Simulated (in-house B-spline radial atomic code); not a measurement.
**Fr⁶⁵⁺: excited configurations in jj coupling**

Wanted: excitation energies of Fr⁶⁵⁺ as differences of total energies (ΔSCF).

Method: Dirac-Hartree-Fock, average of configuration, Fermi nucleus, basis-set limit. Code: in-house B-spline radial atomic code version 1.

**1. What is computed**

| Quantity | Value |
| --- | --- |
| element | francium (Z = 87) |
| charge | +65 |
| electrons | 22 |
| configuration | 1s2 2s2 2p6 3s2 3p6 3d-4 |
| Hamiltonian | Dirac-Coulomb |
| nucleus | Fermi, rms radius 5.695 fm |

In configurations, a minus sign after the shell means j = l − 1/2 and a plus sign j = l + 1/2; the count of electrons follows.

The run's settings:

```ini
Z = 87
electrons = 22.0
configuration = 1s2 2s2 2p6 3s2 3p6 3d-4
hamiltonian = dirac
method = hf
spin_polarised = False
nucleus = fermi
rms_radius = 5.6951
mass_number = 223
atomic_mass = 223.019734241
speed_of_light = 137.035999084
```

The reference is known from an earlier run: -19890.961725 hartree in all. Up to eight levels, counted from the top:

| orbital | occupation | energy (eV) | <r> (bohr) |
| --- | --- | --- | --- |
| 1s1/2 | 2 | -106684.7 | 0.01480 |
| 2s1/2 | 2 | -23499.5 | 0.06109 |
| 2p1/2 | 2 | -22815.6 | 0.04990 |
| 2p3/2 | 4 | -19841.7 | 0.05914 |
| 3s1/2 | 2 | -8929.58 | 0.1529 |
| 3p1/2 | 2 | -8661.64 | 0.1433 |
| 3p3/2 | 4 | -7875.03 | 0.1582 |
| 3d3/2 | 4 | -7513.18 | 0.1354 |

**2. 1s2 2s2 2p6 3s2 3p6 3d-3 7p-1**

The settings differ from step 1 so:

```diff
@@ -2,3 +2,3 @@
 electrons = 22.0
-configuration = 1s2 2s2 2p6 3s2 3p6 3d-4
+configuration = 1s2 2s2 2p6 3s2 3p6 3d-3 7p-1
 hamiltonian = dirac
```

Main fields of the result record, rounded:

```text
{
  "status": "converged",
  "scf [iteration, energy, orbital gradient]": [
    [1, -19597.5226506, 14.4],
    [2, -19664.1515136, 0.564],
    [3, -19664.3425065, 0.266],
    [4, -19664.38466, 0.125],
    [5, -19664.3965628, 0.00756],
    [6, -19664.3966061, 2.62e-05],
    [7, -19664.3966061, 3.18e-07]
  ],
  "energy [hartree]": {"total": -19664.3966061, "kinetic": 24147.4780158, "nuclear": -45870.7354763, "coulomb": 2294.53756854, "exact_exchange": -235.67671412},
  "breit [hartree]": {"gaunt": 30.04032, "retardation": -2.915866, "frequency_dependence": -0.725578},
  "qed [hartree]": {"self_energy": 26.47154, "uehling": -6.10559, "wichmann_kroll": 0.3039308},
  "recoil [hartree]": 0.03216891,
  "total_with_corrections [hartree]": -19617.2956817,
  "orbitals [hartree, bohr; first row names the columns]": [
    ["name", "occ", "eps", "<r>"],
    ["1s1/2", 2.0, -3927.2933, 0.0148],
    ["2s1/2", 2.0, -870.00164, 0.061046],
    ["2p1/2", 2.0, -844.8454, 0.049847],
    ["2p3/2", 4.0, -735.66041, 0.059087],
    ["3s1/2", 2.0, -332.63175, 0.15232],
    ["3p1/2", 2.0, -322.67273, 0.14274],
    ["3p3/2", 4.0, -293.83716, 0.15746],
    ["3d3/2", 3.0, -281.07066, 0.13458],
    ["7p1/2", 1.0, -49.443897, 0.98583]
  ],
  "sum_r [bohr^k]": {"-1": 527.3436, "1": 3.097292, "2": 1.399491},
  "energy_minus_base [hartree]": 226.565119,
  "energy_minus_base_with_corrections [hartree]": 226.283292
}
```

It took 0.52 s on 1 thread, shared host.

energy_minus_base is the energy less that of the reference run.

**3. Configuration 1s2 2s2 2p6 3s2 3p-1 3p+4 3d-3 3d+1 7d+1**

The settings differ from step 2 so:

```diff
@@ -2,3 +2,3 @@
 electrons = 22.0
-configuration = 1s2 2s2 2p6 3s2 3p6 3d-3 7p-1
+configuration = 1s2 2s2 2p6 3s2 3p-1 3p+4 3d-3 3d+1 7d+1
 hamiltonian = dirac
```

Result record:

```text
{
  "status": "converged",
  "scf [iteration, energy, orbital gradient]": [
    [1, -19543.5925305, 14.5],
    [2, -19612.9764199, 1.85],
    [3, -19613.2169852, 0.787],
    [4, -19613.2692853, 0.333],
    [5, -19613.2837723, 0.0535],
    [6, -19613.283835, 0.00298],
    [7, -19613.2838353, 0.00108],
    [8, -19613.2838353, 2.66e-05],
    [9, -19613.2838353, 9.45e-06],
    [10, -19613.2838353, 3.08e-06],
    [11, -19613.2838353, 1.65e-07]
  ],
  "energy [hartree]": {"total": -19613.2838353, "kinetic": 24002.4102944, "nuclear": -45672.4617846, "coulomb": 2284.30233747, "exact_exchange": -227.534682539},
  "breit [hartree]": {"gaunt": 29.4555, "retardation": -2.878559, "frequency_dependence": -0.7394734},
  "qed [hartree]": {"self_energy": 26.42098, "uehling": -6.090669, "wichmann_kroll": 0.3030381},
  "recoil [hartree]": 0.03225383,
  "total_with_corrections [hartree]": -19566.7807615,
  "orbitals [hartree, bohr; first row names the columns]": [
    ["name", "occ", "eps", "<r>"],
    ["1s1/2", 2.0, -3928.8569, 0.014797],
    ["2s1/2", 2.0, -870.09912, 0.061023],
    ["2p1/2", 2.0, -844.68071, 0.049875],
    ["2p3/2", 4.0, -735.93148, 0.059075],
    ["3s1/2", 2.0, -332.25192, 0.15239],
    ["3p1/2", 1.0, -322.82648, 0.1427],
    ["3p3/2", 4.0, -293.92118, 0.15745],
    ["3d3/2", 3.0, -280.49237, 0.13462],
    ["3d5/2", 1.0, -274.23394, 0.14017],
    ["7d5/2", 1.0, -46.790746, 1.0216]
  ],
  "sum_r [bohr^k]": {"-1": 525.0644, "1": 3.130559, "2": 1.486334},
  "energy_minus_base [hartree]": 277.67789,
  "energy_minus_base_with_corrections [hartree]": 276.798212
}
```

It took 1.1 s on 1 thread, shared host.

Radial density 4πr²n(r) and radial functions P(r) = rR(r):

| r (bohr) | 4πr²n | 3p3/2 | 3d5/2 | 7d5/2 |
| --- | --- | --- | --- | --- |
| 0.00146 | 28.15 | 0.0209 | 0.0002 | 0.0000 |
| 0.00220 | 46.70 | 0.0439 | 0.0005 | 0.0001 |
| 0.00332 | 72.62 | 0.0912 | 0.0016 | 0.0005 |
| 0.00500 | 102.2 | 0.1840 | 0.0051 | 0.0015 |
| 0.00755 | 125.1 | 0.3585 | 0.0160 | 0.0047 |
| 0.0114 | 127.4 | 0.6576 | 0.0480 | 0.0140 |
| 0.0172 | 113.5 | 1.0955 | 0.1366 | 0.0395 |
| 0.0259 | 119.1 | 1.5581 | 0.3579 | 0.1014 |
| 0.0390 | 151.5 | 1.6654 | 0.8355 | 0.2260 |
| 0.0588 | 134.1 | 0.8043 | 1.6518 | 0.3961 |
| 0.0887 | 84.83 | -1.1394 | 2.5488 | 0.4166 |
| 0.134 | 89.12 | -2.7141 | 2.7205 | -0.0801 |
| 0.202 | 42.68 | -2.1651 | 1.6825 | -0.7209 |
| 0.304 | 3.333 | -0.6499 | 0.4937 | 0.1093 |
| 0.459 | 0.2891 | -0.0512 | 0.0644 | 0.5159 |
| 0.692 | 0.8466 | -0.0006 | -0.0411 | -0.9189 |
| 1.04 | 1.420 | 0.0000 | 0.0539 | 1.1904 |
| 1.57 | 0.2229 | 0.0000 | 0.0213 | 0.4715 |
| 2.37 | 4.447e-05 | 0.0000 | 0.0003 | 0.0067 |
| 3.58 | 7.921e-11 | 0.0000 | 0.0000 | 0.0000 |

Clear maxima of the radial density (full grid of the record): 0.0093, 0.048, 0.13, 0.69, 1.0 bohr.

X-ray form factor of the spherical density:

| sinθ/λ (1/Å) | f (electrons) |
| --- | --- |
| 0 | 22.000 |
| 0.1 | 21.893 |
| 0.2 | 21.606 |
| 0.3 | 21.219 |
| 0.4 | 20.823 |
| 0.6 | 20.189 |
| 0.8 | 19.662 |
| 1 | 18.965 |
| 1.4 | 17.155 |
| 1.8 | 15.248 |
| 2.5 | 11.910 |
| 4 | 7.263 |
| 6 | 4.975 |

**4. 1s2 2s2 2p6 3s2 3p-2 3p+3 3d-4 7p-1**

The settings differ from step 3 so:

```diff
@@ -2,3 +2,3 @@
 electrons = 22.0
-configuration = 1s2 2s2 2p6 3s2 3p-1 3p+4 3d-3 3d+1 7d+1
+configuration = 1s2 2s2 2p6 3s2 3p-2 3p+3 3d-4 7p-1
 hamiltonian = dirac
```

Result record:

```text
{
  "status": "converged",
  "scf [iteration, energy, orbital gradient]": [
    [1, -19581.095048, 16.5],
    [2, -19650.7652833, 0.734],
    [3, -19650.9899821, 0.342],
    [4, -19651.0392068, 0.159],
    [5, -19651.0529567, 0.0115],
    [6, -19651.0530135, 3.07e-05],
    [7, -19651.0530135, 2.67e-07]
  ],
  "energy [hartree]": {"total": -19651.0530135, "kinetic": 24131.9516829, "nuclear": -45852.5817607, "coulomb": 2306.12457642, "exact_exchange": -236.547512095},
  "breit [hartree]": {"gaunt": 29.95651, "retardation": -2.881151, "frequency_dependence": -0.6862483},
  "qed [hartree]": {"self_energy": 26.40364, "uehling": -6.105054, "wichmann_kroll": 0.3038691},
  "recoil [hartree]": 0.03198113,
  "total_with_corrections [hartree]": -19604.0294701,
  "orbitals [hartree, bohr; first row names the columns]": [
    ["name", "occ", "eps", "<r>"],
    ["1s1/2", 2.0, -3927.2279, 0.014798],
    ["2s1/2", 2.0, -869.23055, 0.061046],
    ["2p1/2", 2.0, -844.40834, 0.049854],
    ["2p3/2", 4.0, -734.72838, 0.059139],
    ["3s1/2", 2.0, -331.88039, 0.15245],
    ["3p1/2", 2.0, -322.54902, 0.14281],
    ["3p3/2", 3.0, -293.48198, 0.15756],
    ["3d3/2", 4.0, -280.52344, 0.13477],
    ["7p1/2", 1.0, -49.430383, 0.9861]
  ],
  "sum_r [bohr^k]": {"-1": 527.135, "1": 3.076337, "2": 1.392923},
  "energy_minus_base [hartree]": 239.908712,
  "energy_minus_base_with_corrections [hartree]": 239.549503
}
```

It took 0.6 s on 1 thread, shared host.

**5. Run with 1s2 2s2 2p6 3s2 3p-1 3p+4 3d-2 3d+2 7g+1**

The settings differ from step 4 so:

```diff
@@ -2,3 +2,3 @@
 electrons = 22.0
-configuration = 1s2 2s2 2p6 3s2 3p-2 3p+3 3d-4 7p-1
+configuration = 1s2 2s2 2p6 3s2 3p-1 3p+4 3d-2 3d+2 7g+1
 hamiltonian = dirac
```

Result record:

```text
{
  "status": "converged",
  "scf [iteration, energy, orbital gradient]": [
    [1, -19536.6234962, 14.5],
    [2, -19605.6997028, 0.809],
    [3, -19605.9585361, 0.378],
    [4, -19606.0146267, 0.176],
    [5, -19606.0300611, 0.0117],
    [6, -19606.0301361, 2.56e-05],
    [7, -19606.0301361, 2.09e-07]
  ],
  "energy [hartree]": {"total": -19606.0301361, "kinetic": 23982.6657342, "nuclear": -45642.2119785, "coulomb": 2278.07525882, "exact_exchange": -224.559150507},
  "breit [hartree]": {"gaunt": 29.30012, "retardation": -2.874624, "frequency_dependence": -0.7435282},
  "qed [hartree]": {"self_energy": 26.43582, "uehling": -6.091059, "wichmann_kroll": 0.3030571},
  "recoil [hartree]": 0.0322859,
  "total_with_corrections [hartree]": -19559.6680575,
  "orbitals [hartree, bohr; first row names the columns]": [
    ["name", "occ", "eps", "<r>"],
    ["1s1/2", 2.0, -3929.213, 0.014797],
    ["2s1/2", 2.0, -870.34643, 0.061016],
    ["2p1/2", 2.0, -844.71217, 0.049847],
    ["2p3/2", 4.0, -736.3441, 0.059078],
    ["3s1/2", 2.0, -332.26573, 0.15235],
    ["3p1/2", 1.0, -322.43857, 0.14272],
    ["3p3/2", 4.0, -294.10524, 0.15736],
    ["3d3/2", 2.0, -280.46096, 0.13457],
    ["3d5/2", 2.0, -274.77714, 0.13901],
    ["7g9/2", 1.0, -44.727173, 0.95339]
  ],
  "sum_r [bohr^k]": {"-1": 524.7168, "1": 3.065029, "2": 1.3399},
  "energy_minus_base [hartree]": 284.931589,
  "energy_minus_base_with_corrections [hartree]": 283.910916
}
```

It took 0.81 s on 1 thread, shared host.

**6. 1s2 2s2 2p6 3s2 3p-1 3p+4 3d-3 3d+2**

The settings differ from step 5 so:

```diff
@@ -2,3 +2,3 @@
 electrons = 22.0
-configuration = 1s2 2s2 2p6 3s2 3p-1 3p+4 3d-2 3d+2 7g+1
+configuration = 1s2 2s2 2p6 3s2 3p-1 3p+4 3d-3 3d+2
 hamiltonian = dirac
```

Result record:

```text
{
  "status": "converged",
  "scf [iteration, energy, orbital gradient]": [
    [1, -19766.8222663, 14.5],
    [2, -19836.3468607, 0.843],
    [3, -19836.6565069, 0.391],
    [4, -19836.7226955, 0.181],
    [5, -19836.7405729, 0.0131],
    [6, -19836.7406766, 2.34e-05],
    [7, -19836.7406766, 3.64e-07]
  ],
  "energy [hartree]": {"total": -19836.7406766, "kinetic": 24224.4493086, "nuclear": -46230.4947409, "coulomb": 2401.95345536, "exact_exchange": -232.648699558},
  "breit [hartree]": {"gaunt": 29.66334, "retardation": -2.922934, "frequency_dependence": -0.7411751},
  "qed [hartree]": {"self_energy": 26.4175, "uehling": -6.08804, "wichmann_kroll": 0.3029089},
  "recoil [hartree]": 0.03229157,
  "total_with_corrections [hartree]": -19790.0767843,
  "orbitals [hartree, bohr; first row names the columns]": [
    ["name", "occ", "eps", "<r>"],
    ["1s1/2", 2.0, -3922.3758, 0.014797],
    ["2s1/2", 2.0, -863.90667, 0.06106],
    ["2p1/2", 2.0, -838.29887, 0.049898],
    ["2p3/2", 4.0, -729.81543, 0.059133],
    ["3s1/2", 2.0, -327.83742, 0.15294],
    ["3p1/2", 1.0, -318.12873, 0.14331],
    ["3p3/2", 4.0, -289.71451, 0.15815],
    ["3d3/2", 3.0, -275.53787, 0.13541],
    ["3d5/2", 2.0, -269.86819, 0.1399]
  ],
  "sum_r [bohr^k]": {"-1": 531.4786, "1": 2.255839, "2": 0.3353871},
  "energy_minus_base [hartree]": 54.2210489,
  "energy_minus_base_with_corrections [hartree]": 53.5021893
}
```

Run time: 0.56 s. Hardware: 1 thread, shared host.

**7. Run with 1s2 2s2 2p6 3s2 3p6 3d-3 3d+1**

The settings differ from step 6 so:

```diff
@@ -2,3 +2,3 @@
 electrons = 22.0
-configuration = 1s2 2s2 2p6 3s2 3p-1 3p+4 3d-3 3d+2
+configuration = 1s2 2s2 2p6 3s2 3p6 3d-3 3d+1
 hamiltonian = dirac
```

Result record:

```text
{
  "status": "converged",
  "scf [iteration, energy, orbital gradient]": [
    [1, -19817.5548573, 14.4],
    [2, -19884.5387887, 0.572],
    [3, -19884.7874406, 0.266],
    [4, -19884.8413243, 0.124],
    [5, -19884.8561622, 0.00908],
    [6, -19884.8562333, 2.39e-05],
    [7, -19884.8562333, 2.55e-07]
  ],
  "energy [hartree]": {"total": -19884.8562333, "kinetic": 24360.2671461, "nuclear": -46415.8457585, "coulomb": 2410.12811624, "exact_exchange": -239.405737051},
  "breit [hartree]": {"gaunt": 30.19542, "retardation": -2.958111, "frequency_dependence": -0.7283473},
  "qed [hartree]": {"self_energy": 26.46497, "uehling": -6.101902, "wichmann_kroll": 0.3037387},
  "recoil [hartree]": 0.03221259,
  "total_with_corrections [hartree]": -19837.64826,
  "orbitals [hartree, bohr; first row names the columns]": [
    ["name", "occ", "eps", "<r>"],
    ["1s1/2", 2.0, -3920.9127, 0.014799],
    ["2s1/2", 2.0, -863.82983, 0.061081],
    ["2p1/2", 2.0, -838.47047, 0.049871],
    ["2p3/2", 4.0, -729.57341, 0.059145],
    ["3s1/2", 2.0, -328.23579, 0.15288],
    ["3p1/2", 2.0, -317.98205, 0.14336],
    ["3p3/2", 4.0, -289.65344, 0.15816],
    ["3d3/2", 3.0, -276.12507, 0.13537],
    ["3d5/2", 1.0, -269.98947, 0.13984]
  ],
  "sum_r [bohr^k]": {"-1": 533.6092, "1": 2.259168, "2": 0.3367058},
  "energy_minus_base [hartree]": 6.10549223,
  "energy_minus_base_with_corrections [hartree]": 5.93071351
}
```

It took 0.57 s on 1 thread, shared host.

**8. All configurations in order**

| net move | configuration | energy above the reference (eV) | with Breit, QED, recoil (eV) | largest <r> (bohr) |
| --- | --- | --- | --- | --- |
| 3d3/2 → 3d5/2 | 1s2 2s2 2p6 3s2 3p6 3d-3 3d+1 | 166.14 | 161.38 | 0.158 |
| 3d3/2, 3p1/2 → 2×3d5/2 | 1s2 2s2 2p6 3s2 3p-1 3p+4 3d-3 3d+2 | 1475.43 | 1455.87 | 0.158 |
| 3d3/2 → 7p1/2 | 1s2 2s2 2p6 3s2 3p6 3d-3 7p-1 | 6165.15 | 6157.48 | 0.986 |
| 3p3/2 → 7p1/2 | 1s2 2s2 2p6 3s2 3p-2 3p+3 3d-4 7p-1 | 6528.25 | 6518.47 | 0.986 |
| 3d3/2, 3p1/2 → 3d5/2, 7d5/2 | 1s2 2s2 2p6 3s2 3p-1 3p+4 3d-3 3d+1 7d+1 | 7556.00 | 7532.06 | 1.02 |
| 2×3d3/2, 3p1/2 → 2×3d5/2, 7g9/2 | 1s2 2s2 2p6 3s2 3p-1 3p+4 3d-2 3d+2 7g+1 | 7753.38 | 7725.61 | 0.953 |

At the bottom stands 3d3/2 → 3d5/2 (166.14 eV), at the top 2×3d3/2, 3p1/2 → 2×3d5/2, 7g9/2 (7753.38 eV). 1 of them lies more than 2 % above the ionisation threshold that Koopmans' theorem gives (7513.18 eV), where such states can decay by emitting an electron. Two partly filled shells share a symmetry and can mix in the average, which may lower the energy, for: 3d3/2, 3p1/2 → 3d5/2, 7d5/2. These are averages over configurations, without correlation, not spectroscopic levels.
